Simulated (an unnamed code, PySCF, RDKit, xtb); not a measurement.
# Isomers of TiH2Se2F2, a sample narrowed down, part 2 of 2

Which of a sample of isomers of TiH2Se2F2 is the most stable in the gas at 298.15 K, and what are its properties? The sample is small against all isomers, and the most stable one of this formula need not be in it. One structure proposed beforehand is put among the starts (marked given), to see whether the search confirms or beats it.

xtb, the unnamed code and PySCF; isolated molecules. Earlier steps stand in the parts before.

## Step 12: Free energies and the winner

Energies in kcal/mol from c556; G adds the thermal terms to the CCSD(T)/def2-SVP + MP2/def2-TZVPP - MP2/def2-SVP energy. The columns left of the relaxed level are at the tight-binding geometries.

| label | SMILES | spin | HF/STO-3G | r2SCAN-D4/def2-SVP | PBE0-D4/def2-SVP | HF/def2-SVP | MP2/def2-SVP | CCSD(T)/def2-SVP + MP2/def2-TZVPP - MP2/def2-SVP | G | share at equilibrium | T1 |
| --- | --- | --- | --- | --- | --- | --- | --- | --- | --- | --- | --- |
| c556 | [F][Ti]([F])([SeH])[SeH] | singlet | 0.0 | 0.0 | 0.0 | 0.0 | 0.0 | 0.0 | 0.0 | 79.9 % | 0.020 |
| c695b | [F][Ti]([F])([SeH])[SeH] | singlet | 0.1 | 0.0 | 0.1 | -0.3 | -0.2 | 0.2 | 0.8 | 20.1 % | 0.020 |
| c905 | [F][Ti]([F])([SeH])[SeH] | triplet | 98.9 | 43.0 | 27.0 | -17.2 | 39.6 | 34.2 | 33.5 | < 0.1 % | 0.017 |

Lowest found: c556, `[F][Ti]([F])([SeH])[SeH]`, a singlet. Bond lengths: F1–Ti5 1.727 Å, F2–Ti5 1.730 Å, Se3–Ti5 2.404 Å, Se4–Ti5 2.391 Å, Se3–H6 1.479 Å, Se4–H7 1.477 Å. Angles: F1–Ti5–F2 112.2°, F1–Ti5–Se3 110.8°, F1–Ti5–Se4 110.1°, F2–Ti5–Se3 109.5°, F2–Ti5–Se4 112.2°, Se3–Ti5–Se4 101.6°, Ti5–Se3–H6 89.0°, Ti5–Se4–H7 86.9°.

```xyz
7

F     0.5937   -1.9174    0.8738
F    -0.7535   -0.8955   -1.4439
Se   -1.1112    1.0114    1.3446
Se    2.0985    0.7920   -0.5162
Ti    0.1532   -0.5084   -0.0226
H    -2.2345    0.0492    1.3285
H     1.3150    1.4008   -1.6099
```

## Step 13: Density, orbitals and dipole (PBE0/def2-TZVPD)

The input, input.yaml:

```yaml
crystal:
  periodic: [false, false, false]
  atoms:
    - symbol: F
      position_ang: [0.593681, -1.917437, 0.873765]
    - symbol: F
      position_ang: [-0.753518, -0.895538, -1.443864]
    - symbol: Se
      position_ang: [-1.111190, 1.011421, 1.344573]
    - symbol: Se
      position_ang: [2.098485, 0.791980, -0.516240]
    - symbol: Ti
      position_ang: [0.153219, -0.508387, -0.022627]
    - symbol: H
      position_ang: [-2.234456, 0.049160, 1.328499]
    - symbol: H
      position_ang: [1.314979, 1.400800, -1.609906]
basis:
  gaussian: {orbitals: def2-TZVPD}
hamiltonian: {xc: {name: PBE0}}
output: {forces: true, orbitals: {seedname: orbitals}}
total_charge: 0
```

Launch:

```bash
$ dft run input.yaml --threads 2 --pin off --max-ram 6090MiB --events-out events.jsonl --progress --plain --runs-dir runs
```

Standard output, cut to the lines that bear on the results:

```text
Warning: RAYON_NUM_THREADS=2 ignored (pool sized by the plan → 2); use --threads N
Functional definition: PBE0
  name "PBE0"
[...]
1892 factors; their error is unknown
[...]
mean field -159263.42083081 eV, -5852.8227629083 hartree, gradient 5.9e-5 eV, S^2 0.000000; 0 other end points of the search recorded, 0 dependent functions left out
[...]
reference -159263.42088483 eV, -5852.8227648936 hartree; 55, 55 occupied and 205, 205 virtual orbitals, 1892 factors
Total energy: -159263.42088483 eV, -5852.8227648936 hartree
Atom 0 at     0.593681    -1.917437     0.873765 Å, force     0.173672    -0.489118     0.319719 eV/Å
Atom 1 at    -0.753518    -0.895538    -1.443864 Å, force    -0.305926    -0.128912    -0.482400 eV/Å
Atom 2 at    -1.111190     1.011421     1.344573 Å, force    -0.134329     0.016104     0.073114 eV/Å
Atom 3 at     2.098485     0.791980    -0.516240 Å, force     0.095916     0.068185    -0.080880 eV/Å
Atom 4 at     0.153219    -0.508387    -0.022627 Å, force     0.100472     0.502036     0.121073 eV/Å
Atom 5 at    -2.234456     0.049160     1.328499 Å, force     0.028903     0.045448     0.014885 eV/Å
Atom 6 at     1.314979     1.400800    -1.609906 Å, force     0.041292    -0.013743     0.034489 eV/Å
Dipole moment:    -0.001094     0.102484    -0.101978 e Å
```

It took 23 s on 2 threads of Arm Neoverse V1, shared host; peak memory 1.3 GiB.

## Step 14: Electronic excitations (TD-CAM-B3LYP/def2-SVPD)

An in-house driver calls PySCF's response routines at TD-CAM-B3LYP/def2-SVPD; it has no typed input.

Standard output:

```text
coarse grid: 37664 points
cycle   1  E = -5852.7821063447  dE = -1.572e+00  |g| = 1.100e+00  |ddm| = 3.308e+00
cycle   2  E = -5846.3176263365  dE =  6.464e+00  |g| = 6.494e+00  |ddm| = 3.968e+00
cycle   3  E = -5852.9740930110  dE = -6.656e+00  |g| = 8.263e-01  |ddm| = 3.027e+00
cycle   4  E = -5853.0436852946  dE = -6.959e-02  |g| = 3.880e-01  |ddm| = 5.031e-01
cycle   5  E = -5853.0822788465  dE = -3.859e-02  |g| = 6.637e-02  |ddm| = 3.526e-01
cycle   6  E = -5853.0832383300  dE = -9.595e-04  |g| = 1.859e-02  |ddm| = 8.308e-02
cycle   7  E = -5853.0833287387  dE = -9.041e-05  |g| = 3.661e-03  |ddm| = 2.493e-02
cycle   8  E = -5853.0833355211  dE = -6.782e-06  |g| = 2.368e-03  |ddm| = 6.665e-03
final grid: 73360 points
cycle   9  E = -5853.0832897057  dE =  6.774e-07  |g| = 4.282e-03  |ddm| = 5.990e-03
cycle  10  E = -5853.0832753569  dE =  1.435e-05  |g| = 9.243e-03  |ddm| = 1.069e-02
cycle  11  E = -5853.0832936903  dE = -1.833e-05  |g| = 1.287e-03  |ddm| = 8.215e-03
cycle  12  E = -5853.0832940719  dE = -3.816e-07  |g| = 2.151e-04  |ddm| = 1.057e-03
cycle  13  E = -5853.0832941933  dE = -1.214e-07  |g| = 6.845e-05  |ddm| = 1.363e-03
cycle  14  E = -5853.0832941979  dE = -4.570e-09  |g| = 2.474e-05  |ddm| = 2.530e-04
cycle  15  E = -5853.0832941981  dE = -2.528e-10  |g| = 9.744e-06  |ddm| = 4.691e-05
converged SCF energy = -5853.0832941981

Static polarisability (au): isotropic 96.212, principal 74.170 88.026 126.441

Singlet excitations
state   eV       nm        f      main configurations
  1   2.9641    418.3   0.00125   H->L 0.97
  2   3.4097    363.6   0.02085   H->L+1 0.51, H-2->L 0.27, H-1->L 0.14
  3   3.4716    357.1   0.00642   H->L+1 0.28, H-1->L 0.24, H-2->L 0.17
  4   3.5386    350.4   0.00173   H-1->L+1 0.70, H->L+1 0.14
  5   3.7181    333.5   0.00030   H->L+2 0.87
  6   3.7855    327.5   0.02960   H-1->L 0.36, H-2->L 0.31, H-3->L 0.12
  7   3.9864    311.0   0.00145   H-1->L+2 0.49, H-2->L+1 0.36
  8   4.0755    304.2   0.00478   H-2->L+1 0.45, H-1->L+2 0.34

Triplet excitations (Tamm-Dancoff, eV): 2.6778 2.8822 3.0664
```

The roots found:

| excited state | energy (eV) | strength |
| --- | --- | --- |
| 1 | 2.964 | 0.0013 |
| 2 | 3.410 | 0.0209 |
| 3 | 3.472 | 0.0064 |
| 4 | 3.539 | 0.0017 |
| 5 | 3.718 | 0.0003 |
| 6 | 3.785 | 0.0296 |
| 7 | 3.986 | 0.0014 |
| 8 | 4.075 | 0.0048 |

## Step 15: NMR shieldings (GIAO PBE0/pcSseg-1)

An in-house driver calls PySCF's response routines at GIAO PBE0/pcSseg-1; it has no typed input.

Standard output:

```text
coarse grid: 37664 points
cycle   1  E = -5851.8529229357  dE = -1.766e+00  |g| = 1.417e+00  |ddm| = 3.050e+00
cycle   2  E = -5843.3058895290  dE =  8.547e+00  |g| = 8.056e+00  |ddm| = 3.298e+00
cycle   3  E = -5852.0093784471  dE = -8.703e+00  |g| = 8.567e-01  |ddm| = 2.860e+00
cycle   4  E = -5851.9638451202  dE =  4.553e-02  |g| = 7.972e-01  |ddm| = 8.733e-01
cycle   5  E = -5852.1040483092  dE = -1.402e-01  |g| = 5.760e-02  |ddm| = 6.370e-01
cycle   6  E = -5852.1047527114  dE = -7.044e-04  |g| = 4.013e-02  |ddm| = 9.864e-02
cycle   7  E = -5852.1051092375  dE = -3.565e-04  |g| = 1.332e-02  |ddm| = 2.891e-02
cycle   8  E = -5852.1051454681  dE = -3.623e-05  |g| = 3.769e-03  |ddm| = 9.583e-03
cycle   9  E = -5852.1051483041  dE = -2.836e-06  |g| = 4.881e-04  |ddm| = 2.632e-03
final grid: 73360 points
cycle  10  E = -5852.1051859241  dE = -3.412e-07  |g| = 4.440e-04  |ddm| = 1.610e-03
cycle  11  E = -5852.1051858970  dE =  2.716e-08  |g| = 7.151e-04  |ddm| = 7.328e-04
cycle  12  E = -5852.1051859722  dE = -7.522e-08  |g| = 1.394e-04  |ddm| = 3.776e-04
cycle  13  E = -5852.1051859745  dE = -2.318e-09  |g| = 9.373e-05  |ddm| = 1.525e-04
cycle  14  E = -5852.1051859763  dE = -1.764e-09  |g| = 5.852e-05  |ddm| = 1.079e-04
cycle  15  E = -5852.1051859772  dE = -9.513e-10  |g| = 6.978e-06  |ddm| = 7.272e-05
converged SCF energy = -5852.1051859772

GIAO shielding tensors (ppm)
atom      isotropic    diamagn.    paramagn.     s11        s22        s33       span
  0 F     -192.760     479.266    -672.026   -534.405   -359.276    315.400    849.805
  1 F     -178.809     479.687    -658.496   -486.553   -365.270    315.395    801.948
  2 Se     962.384    2999.338   -2036.955   -690.078   1370.406   2206.824   2896.903
  3 Se     515.657    3000.049   -2484.392  -2224.428   1599.678   2171.721   4396.149
  4 Ti   -1170.169    1604.986   -2775.156  -1992.893   -986.252   -531.364   1461.529
  5 H       26.880      28.333      -1.453     22.792     26.078     31.769      8.977
  6 H       23.507      28.289      -4.782     19.750     23.852     26.918      7.169
```

Isotropic shieldings, averaged over atoms that the bond graph makes equivalent (absolute, not shifts; non-relativistic, which misses 10 ppm and more beside bromine and heavier atoms):

| atoms | shielding (ppm) |
| --- | --- |
| F1, F2 | -185.8 |
| Se3, Se4 | 739.0 |
| Ti5 | -1170.2 |
| H6, H7 | 25.19 |

## Step 16: The cation at the same geometry (PBE0/def2-TZVPD)

The input, input.yaml:

```yaml
crystal:
  periodic: [false, false, false]
  atoms:
    - {symbol: F, position_ang: [0.593681, -1.917437, 0.873765]}
    - {symbol: F, position_ang: [-0.753518, -0.895538, -1.443864]}
    - {symbol: Se, position_ang: [-1.111190, 1.011421, 1.344573]}
    - {symbol: Se, position_ang: [2.098485, 0.791980, -0.516240]}
    - {symbol: Ti, position_ang: [0.153219, -0.508387, -0.022627]}
    - {symbol: H, position_ang: [-2.234456, 0.049160, 1.328499]}
    - {symbol: H, position_ang: [1.314979, 1.400800, -1.609906]}
basis:
  gaussian: {orbitals: def2-TZVPD}
magnetization: {spin_polarized: true, initial_magnetization: 1}
hamiltonian: {xc: {name: PBE0}}
total_charge: 1
```

Launch:

```bash
$ dft run input.yaml --threads 2 --pin off --max-ram 6090MiB --events-out events.jsonl --progress --plain --runs-dir runs
```

Standard output:

```text
Warning: RAYON_NUM_THREADS=2 ignored (pool sized by the plan → 2); use --threads N
[... 2 set-up lines as earlier in the session ...]
  parameter a = 0.25
  parameter kappa = 0.804
  parameter beta = 0.06672455060314922
  exchange = (1 - a)*pbe_x(kappa = kappa, mu = beta*pi^2/3) + a*exact_x
  correlation = pbe_c(beta = beta)
1892 factors; their error is unknown
mean field evaluation 1: about -159236.4414 eV, gradient 6.8e1 eV
mean field evaluation 2: about -158991.3700 eV, gradient 2.1e2 eV
mean field evaluation 4: about -159221.9327 eV, gradient 9.9e1 eV
mean field evaluation 8: about -159253.2218 eV, gradient 4.5e-1 eV
mean field evaluation 16: about -159253.9183 eV, gradient 5.1e-2 eV
mean field evaluation 32: about -159253.9183 eV, gradient 1.4e-4 eV
mean field -159253.91829488 eV, -5852.4735511541 hartree, gradient 4.4e-6 eV, S^2 0.774694; 5 other end points of the search recorded, 0 dependent functions left out
reference -159253.91834073 eV, -5852.4735528388 hartree; 55, 54 occupied and 205, 206 virtual orbitals, 1892 factors
Total energy: -159253.91834073 eV, -5852.4735528388 hartree
```

Wall time 85 s (2 threads of Arm Neoverse V1, shared host); peak memory 1.7 GiB.

Difference from the parent: 9.50 eV.

## Step 17: The anion at the same geometry (PBE0/def2-TZVPD)

The input, input.yaml:

```yaml
crystal:
  periodic: [false, false, false]
  atoms:
    - symbol: F
      position_ang: [0.593681, -1.917437, 0.873765]
    - symbol: F
      position_ang: [-0.753518, -0.895538, -1.443864]
    - symbol: Se
      position_ang: [-1.111190, 1.011421, 1.344573]
    - symbol: Se
      position_ang: [2.098485, 0.791980, -0.516240]
    - symbol: Ti
      position_ang: [0.153219, -0.508387, -0.022627]
    - symbol: H
      position_ang: [-2.234456, 0.049160, 1.328499]
    - symbol: H
      position_ang: [1.314979, 1.400800, -1.609906]
basis:
  gaussian: {orbitals: def2-TZVPD}
scf: {lower_state_search: "off"}
magnetization: {spin_polarized: true, initial_magnetization: 1}
total_charge: -1
hamiltonian: {xc: {name: PBE0}}
```

Launch:

```bash
$ dft run input.yaml --threads 2 --pin off --max-ram 6090MiB --events-out events.jsonl --progress --plain --runs-dir runs
```

Standard output, cut to the lines that bear on the results:

```text
Warning: RAYON_NUM_THREADS=2 ignored (pool sized by the plan → 2); use --threads N
[... 2 set-up lines as earlier in the session ...]
[...]
1892 factors; their error is unknown
[...]
mean field -159265.23576879 eV, -5852.8894606489 hartree, gradient 3.5e-6 eV, S^2 0.753488; 0 other end points of the search recorded, 0 dependent functions left out
reference -159265.23582614 eV, -5852.8894627564 hartree; 56, 55 occupied and 204, 205 virtual orbitals, 1892 factors
Total energy: -159265.23582614 eV, -5852.8894627564 hartree
Checks for a lower state left out: stability, starts, cluster_reference, orbital_swaps, neighbouring_geometries, increment
```

Wall time 33 s (2 threads of Arm Neoverse V1, shared host); peak memory 1.4 GiB.

Parent less the species with the added electron: 1.81 eV.

## Step 18: The triplet at the same geometry (PBE0/def2-TZVPD)

The input, input.yaml:

```yaml
crystal:
  periodic: [false, false, false]
  atoms:
    - {symbol: F, position_ang: [0.593681, -1.917437, 0.873765]}
    - {symbol: F, position_ang: [-0.753518, -0.895538, -1.443864]}
    - {symbol: Se, position_ang: [-1.111190, 1.011421, 1.344573]}
    - {symbol: Se, position_ang: [2.098485, 0.791980, -0.516240]}
    - {symbol: Ti, position_ang: [0.153219, -0.508387, -0.022627]}
    - {symbol: H, position_ang: [-2.234456, 0.049160, 1.328499]}
    - {symbol: H, position_ang: [1.314979, 1.400800, -1.609906]}
basis:
  gaussian:
    orbitals: def2-TZVPD
hamiltonian:
  xc: pbe0
magnetization:
  spin_polarized: true
  initial_magnetization: 2
```

Launch:

```bash
$ dft run input.yaml --threads 2 --pin off --max-ram 6090MiB --events-out events.jsonl --progress --plain --runs-dir runs
```

Standard output, cut to the lines that bear on the results:

```text
Warning: RAYON_NUM_THREADS=2 ignored (pool sized by the plan → 2); use --threads N
[... 7 set-up lines as earlier in the session ...]
1892 factors; their error is unknown
mean field evaluation 1: about -159254.1459 eV, gradient 4.0e1 eV
mean field evaluation 2: about -159214.0930 eV, gradient 9.5e1 eV
mean field evaluation 4: about -159259.4722 eV, gradient 1.2e1 eV
mean field evaluation 8: about -159260.2070 eV, gradient 1.3e0 eV
mean field evaluation 16: about -159260.9344 eV, gradient 3.0e-1 eV
mean field evaluation 32: about -159260.9361 eV, gradient 2.8e-4 eV
mean field evaluation 64: about -159260.8244 eV, gradient 2.8e-5 eV
mean field -159260.93612453 eV, -5852.7314516366 hartree, gradient 1.5e-5 eV, S^2 2.008131; 7 other end points of the search recorded, 0 dependent functions left out
reference -159260.93618079 eV, -5852.7314537043 hartree; 56, 54 occupied and 204, 206 virtual orbitals, 1892 factors
Total energy: -159260.93618079 eV, -5852.7314537043 hartree
```

It took 3 min on 2 threads of Arm Neoverse V1, shared host; peak memory 2.4 GiB.

It lies 2.48 eV above the singlet.

## Step 19: Results

What follows sums up all 2 parts.

```
                                           quantity                                                                                    value
                             lowest structure found                                                        [F][Ti]([F])([SeH])[SeH], singlet
                                      next finalist                              [F][Ti]([F])([SeH])[SeH], singlet, 0.8 kcal/mol higher in G
          share at equilibrium, among the finalists                                                                                   79.9 %
                                             funnel  8 starts, 3 minima at GFN2-xTB from these starts, 3 screening runs, 3 relaxed, 3 ranked
                    dipole moment (PBE0/def2-TZVPD)                                                                                   0.69 D
                      HOMO energy (PBE0/def2-TZVPD)                                                                                 -7.59 eV
                      LUMO energy (PBE0/def2-TZVPD)                                                                                 -3.18 eV
                    HOMO–LUMO gap (PBE0/def2-TZVPD)                                                                                  4.42 eV
         lowest excitation (TD-CAM-B3LYP/def2-SVPD)                                                                      2.96 eV (f = 0.001)
       strongest of the states computed, same level                                                                      3.79 eV (f = 0.030)
lowest triplet excitation, same level, Tamm-Dancoff                                                                                  2.68 eV
                         vertical ionisation energy                                                                                  9.50 eV
                         vertical electron affinity                                                                                  1.81 eV
                      vertical triplet less singlet                                                                                 +2.48 eV
```

In words: The lowest structure found is `[F][Ti]([F])([SeH])[SeH]`. The next finalist is drawn with the same bonds. At 0.8 kcal/mol the two aren't resolved. HF/def2-SVP favours the triplet [F][Ti]([F])([SeH])[SeH]. Lowest found is not proven lowest: the search is finite, and each finalist counts with one conformer. Only 1 drawn pattern was tried, so whole families of isomers are missing, and the result ranks this sample alone.
